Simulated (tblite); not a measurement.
**C2H3CuO (Cu(CO)Me) at GFN1-xTB**

What is the electronic atomisation energy of C2H3CuO (Cu(CO)Me) at GFN1-xTB? 

Program for the calculation: tblite 0.8.0.

13 further runs of the same task are left out: 13 set aside as unsound or not needed.

### 1 The structure to begin with

C2H3CuO: 7 atoms, total charge 0, spin state singlet. SMILES: `[CH3][Cu]<-[C-]#[O+]`. Geometry: optimised at GFN1-xTB.

Bond lengths: Cu1–C2 1.854 Å, C2–O3 1.133 Å, Cu1–C4 1.990 Å, C4–H5 1.095 Å, C4–H6 1.095 Å, C4–H7 1.095 Å. Angles: Cu1–C2–O3 150.2°, C2–Cu1–C4 151.9°, Cu1–C4–H5 114.0°, Cu1–C4–H6 113.5°, Cu1–C4–H7 113.5°, H5–C4–H6 105.1°, H5–C4–H7 105.0°, H6–C4–H7 104.9°.

### 2 The harmonic vibrations at GFN1-xTB

The input, input.xyz:

```xyz
7

Cu     0.532639    -0.266829     0.624514
C      0.216835    -0.107061     2.444292
O     -0.443474     0.225701     3.302194
C      0.008034    -0.006405    -1.277142
H     -1.074271     0.012577    -1.442480
H      0.383939    -0.789046    -1.944051
H      0.376288     0.931073    -1.707319
```

The input, run.py:

```python
import json
import numpy as np
from tblite.interface import Calculator
from tblite.interface import symbols_to_numbers
from ase.data import atomic_masses

symbols = list(map(str, np.loadtxt("input.xyz", skiprows=2, usecols=0, dtype=str, ndmin=1)))
numbers = np.array(symbols_to_numbers(symbols))
positions = np.loadtxt("input.xyz", skiprows=2, usecols=(1, 2, 3), ndmin=2) / 0.52917721

tb = Calculator("GFN1-xTB", numbers, positions, charge=0, uhf=0)
tb.set("verbosity", 0)
tb.set("accuracy", 0.01)
sp = tb.singlepoint()
h = 0.005  # bohr
n = positions.size
H, D = np.zeros((n, n)), np.zeros((n, 3))
for a in range(n):
    g, d = [], []
    for sign in (1, -1):
        x = positions.ravel().copy()
        x[a] += sign * h
        tb.update(x.reshape(-1, 3))
        y = tb.singlepoint()
        g.append(y.get('gradient').ravel())
        d.append(y.get('dipole'))
    H[a], D[a] = (g[0] - g[1]) / (2 * h), (d[0] - d[1]) / (2 * h)
mass = np.repeat(atomic_masses[numbers], 3)
H = (H + H.T) / 2 / np.sqrt(np.outer(mass, mass))
# project out translations and rotations
com = positions - atomic_masses[numbers] @ positions / atomic_masses[numbers].sum()
T = [np.tile(v, len(numbers)) for v in np.eye(3)] + [np.cross(com, v).ravel() for v in np.eye(3)]
U, sv, _ = np.linalg.svd((np.array(T) * np.sqrt(mass)).T)
Q = U[:, (sv > 1e-3 * sv.max()).sum():]
w, V = np.linalg.eigh(Q.T @ H @ Q)
freq = np.sign(w) * np.sqrt(np.abs(w)) * 5140.487
inten = (((Q @ V).T / np.sqrt(mass)) @ D) ** 2
inten = inten.sum(axis=1) * 974.88
print(f"E = {sp.get('energy'):.8f} Eh, max gradient {np.abs(sp.get('gradient')).max():.2e} Eh/bohr")
print("mode   frequency/cm^-1   IR/(km/mol)")
for i, (v, s) in enumerate(zip(freq, inten), 1):
    print(f"{i:4d} {v:14.2f} {s:14.3f}")
zpe = freq[freq > 0].sum() / 2 / 219474.63
print(f"imaginary modes: {(freq < -10).sum()}, zero-point energy {zpe:.6f} Eh = {zpe * 2625.4996:.4f} kJ/mol")
out = {k: np.asarray(sp.get(k)).tolist() for k in ("energy", "gradient", "charges", "dipole", "orbital-energies", "orbital-occupations")}
out.update(symbols=symbols, positions=(positions * 0.529177210903).tolist(), frequencies=freq.tolist(), intensities=inten.tolist(), zpe=zpe)
json.dump(out, open("results.json", "w"))
```

Command:

```console
$ python run.py
```

Standard output:

```text
E = -14.95305798 Eh, max gradient 2.71e-05 Eh/bohr
mode   frequency/cm^-1   IR/(km/mol)
   1           4.77          1.341
   2          52.42          5.790
   3         185.00          0.512
   4         231.10          0.228
   5         424.47         59.619
   6         518.90        243.381
   7         528.53          3.097
   8         543.68        273.476
   9        1299.99          5.799
  10        1481.55          2.309
  11        1483.63          1.721
  12        2091.55       1895.791
  13        2977.61         10.385
  14        3005.36         18.150
  15        3008.48         18.626
imaginary modes: 0, zero-point energy 0.040636 Eh = 106.6892 kJ/mol
```

Wall time 0.72 s (1 thread of Intel Xeon at 2.50GHz (Skylake/Cascade Lake), shared host).

### 3 The C atom: a single-point energy at GFN1-xTB

The input, calc.py:

```python
"""GFN1-xTB single point with ASE"""
import json
import numpy as np
from ase import Atoms
from ase.units import Bohr
from tblite.ase import TBLite
from ase.units import Debye

mol = Atoms(["C"], positions=Bohr * np.array([
    [0.000000, 0.000000, 0.000000],
]))
start = mol.get_positions()

mol.calc = TBLite(
    method="GFN1-xTB",
    charge=0,
    multiplicity=3,
    accuracy=0.1,
    spin_polarization=1.0,
    verbosity=0,
)
print(f"Energy: {mol.get_potential_energy():.6f} eV")
print(f"Dipole: {np.linalg.norm(mol.get_dipole_moment()) / Debye:.4f} D")
print("Charges:", np.round(mol.get_charges(), 4))
json.dump(dict(energy=mol.get_potential_energy(), forces=mol.get_forces().tolist(), dipole=mol.get_dipole_moment().tolist(), charges=mol.get_charges().tolist(),
               symbols=mol.get_chemical_symbols(), start=start.tolist(), final=mol.positions.tolist()), open("results.json", "w"))
```

Command:

```console
$ python calc.py
```

Standard output:

```text
Energy: -48.563394 eV
Dipole: 0.0000 D
Charges: [-0.]
```

It took 0.39 s on 1 thread of Intel Xeon at 2.50GHz (Skylake/Cascade Lake), shared host.

### 4 The Cu atom: a single-point energy at GFN1-xTB

The input, script.py:

```python
import json
import numpy as np
from ase import Atom, Atoms
from tblite.ase import TBLite
from ase.units import Debye

mol = Atoms([
    Atom("Cu", (0.000000, 0.000000, 0.000000)),
])
start = mol.get_positions()

mol.calc = TBLite(
    method="GFN1-xTB",
    charge=0,
    multiplicity=2,
    accuracy=0.1,
    spin_polarization=1.0,
    verbosity=0,
)
print(f"Energy: {mol.get_potential_energy():.6f} eV")
print(f"Dipole: {np.linalg.norm(mol.get_dipole_moment()) / Debye:.4f} D")
print("Charges:", np.round(mol.get_charges(), 4))
json.dump(dict(energy=mol.get_potential_energy(), forces=mol.get_forces().tolist(), dipole=mol.get_dipole_moment().tolist(), charges=mol.get_charges().tolist(),
               symbols=mol.get_chemical_symbols(), start=start.tolist(), final=mol.positions.tolist()), open("results.json", "w"))
```

Run the same way, it converges to -4.39921 Eh (log not shown).

### 5 The H atom: the energy at GFN1-xTB

The input, run.py:

```python
"""GFN1-xTB single point"""
import json
import numpy as np
from tblite.interface import Calculator

symbols = ["H"]
numbers = np.array([1])
positions = np.array([  # bohr
    [0.000000, 0.000000, 0.000000],
])

xtb = Calculator("GFN1-xTB", numbers, positions, charge=0, uhf=1)
xtb.set("verbosity", 0)
xtb.set("accuracy", 0.1)
xtb.add("spin-polarization", 1.0)
res = xtb.singlepoint()

print(f"Energy: {res.get('energy') * 2625.4996:.8f} kJ/mol")
eps = np.atleast_2d(res.get("orbital-energies")) * 27.211386
occ = np.atleast_2d(res.get("orbital-occupations"))
filled = occ.sum(axis=0) if eps.shape[0] == 1 else occ[0]
homo = np.nonzero(filled > 0.5)[0].max()
print(f"HOMO {eps[0, homo]:.4f} eV")
if homo + 1 < eps.shape[1]:
    print(f"LUMO {eps[0, homo + 1]:.4f} eV, gap {eps[0, homo + 1] - eps[0, homo]:.4f} eV")
mu = res.get("dipole") * 2.541746
print(f"Dipole moment: {np.linalg.norm(mu):.4f} D, components " + " ".join(f"{c:.4f}" for c in mu))
q = res.get("charges")
print("Charges:", " ".join(f"{s}{i + 1}={c:+.4f}" for i, (s, c) in enumerate(zip(symbols, q))))
out = {k: np.asarray(res.get(k)).tolist() for k in ("energy", "gradient", "charges", "dipole", "orbital-energies", "orbital-occupations")}
out.update(symbols=symbols, positions=(positions * 0.529177210903).tolist())
json.dump(out, open("results.json", "w"))
```

Run the same way, it converges to -0.43724 Eh (log not shown).

### 6 The O atom: a single-point energy at GFN1-xTB

The input, molecule.xyz:

```xyz
1

O      0.000000     0.000000     0.000000
```

The input, script.py:

```python
# GFN1-xTB single point with ASE
import json
import numpy as np
from ase.io import read
from tblite.ase import TBLite
from ase.units import kJ, mol as mol_
from ase.units import Debye

molecule = read("molecule.xyz")
start = molecule.get_positions()

molecule.calc = TBLite(
    method="GFN1-xTB",
    multiplicity=3,
    accuracy=0.1,
    spin_polarization=1.0,
)
print(f"Energy: {molecule.get_potential_energy() / (kJ / mol_):.6f} kJ/mol")
print(f"Dipole: {np.linalg.norm(molecule.get_dipole_moment()) / Debye:.4f} D")
for a, q in zip(molecule, molecule.get_charges()):
    print(f"{a.symbol}{a.index + 1} {q:+.4f}")
json.dump(dict(energy=molecule.get_potential_energy(), forces=molecule.get_forces().tolist(), dipole=molecule.get_dipole_moment().tolist(), charges=molecule.get_charges().tolist(),
               symbols=molecule.get_chemical_symbols(), start=start.tolist(), final=molecule.positions.tolist()), open("results.json", "w"))
```

Run the same way, it converges to -4.40654 Eh (log not shown).

### 7 Results

At GFN1-xTB:

| quantity | value |
| --- | --- |
| molecule: total energy | -14.95306 Eh |
| molecule: dipole moment | 2.28 D |
| molecule: HOMO energy | -10.93 eV |
| molecule: LUMO energy | -9.10 eV |
| molecule: HOMO–LUMO gap | 1.83 eV |
| molecule: largest force on an atom | 0.002 eV/Å |
| molecule: lowest harmonic wavenumber | 5 cm⁻¹ |
| molecule: highest harmonic wavenumber | 3008 cm⁻¹ |
| molecule: zero-point energy | 106.7 kJ/mol |
| C atom: total energy | -1.78467 Eh |
| C atom: dipole moment | 0.00 D |
| C atom: largest force on an atom | 0.000 eV/Å |
| Cu atom: total energy | -4.39921 Eh |
| Cu atom: dipole moment | 0.00 D |
| Cu atom: largest force on an atom | 0.000 eV/Å |
| H atom: total energy | -0.43724 Eh |
| H atom: dipole moment | 0.00 D |
| H atom: HOMO energy (as the program lists it) | -12.87 eV |
| H atom: largest force on an atom | 0.000 eV/Å |
| O atom: total energy | -4.40654 Eh |
| O atom: dipole moment | 0.00 D |
| O atom: largest force on an atom | 0.000 eV/Å |
| electronic atomisation energy | 34.456 eV |

What this shows: Taking the molecule apart into free atoms costs 34.46 eV (3325 kJ/mol), before zero-point energy and without spin-orbit coupling. Tight-binding and semi-empirical models aren't fitted to free atoms, so this value can be far from the true one. All 15 modes (molecule) are real, though the softest (5 cm⁻¹) is within numerical noise.
